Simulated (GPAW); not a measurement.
The system is MoSe.

```xyz
2
Lattice="0.0000 2.8929 2.8929 2.8929 0.0000 2.8929 2.8929 2.8929 0.0000" Properties=species:S:1:pos:R:3 pbc="T T T"
Mo    0.0000    0.0000    0.0000
Se    2.8929    2.8929    2.8929
```

The cell was built by a generator and needn't be a form met in nature.

| Property | Result |
| --- | --- |
| Program | GPAW 26.7.0 |
| Task | relaxation of cell and atoms |
| Functional | PBE |
| Potentials or basis | GPAW PAW data sets (gpaw-data 1.2.1) |
| Cutoff | 600 eV |
| Basis | pw |
| k mesh | 8 × 8 × 8 |
| Occupations | fermi-dirac, width 0.05 eV |
| Spin | no spin polarisation |

At the start: pressure -20.3 GPa; volume 24.21 Å³/atom.

Problem. How do energy, volume and symmetry change on relaxing?

Solution. Over 6 steps the energy falls by 554.0 meV/atom and the volume is 17.79 Å³/atom (-26.5 %); space group Fm-3m (No. 225, to 0.05 Å).

The path:
```
step  energy change (eV)  largest force (eV/Å)  pressure (GPa)  volume (Å³)
   1              0.0000                0.0000          -20.31        48.42
   2             -0.3797                0.0000          -18.77        45.34
   3             -1.0533                0.0000            9.27        33.59
   4             -1.1004                0.0000           -2.97        36.40
   5             -1.1080                0.0000           -0.24        35.65
   6             -1.1081                0.0000            0.01        35.59
```

Final structure:
```
Mo Se
1.0
     0.00000    2.61067    2.61067
     2.61067    0.00000    2.61067
     2.61067    2.61067    0.00000
Mo Se
1 1
Direct
  0.00000 0.00000 0.00000
  0.50000 0.50000 0.50000
```

Caveat: the real-space grid changes only in steps as the cell moves; the volume moved by over 15 % at a fixed basis, so the end points are rough.

The PBE cell relaxation behind this (2 atoms in its input) took 40 s on one thread of AMD EPYC 9R45 (Zen 5). The host was shared, so the time is rough.
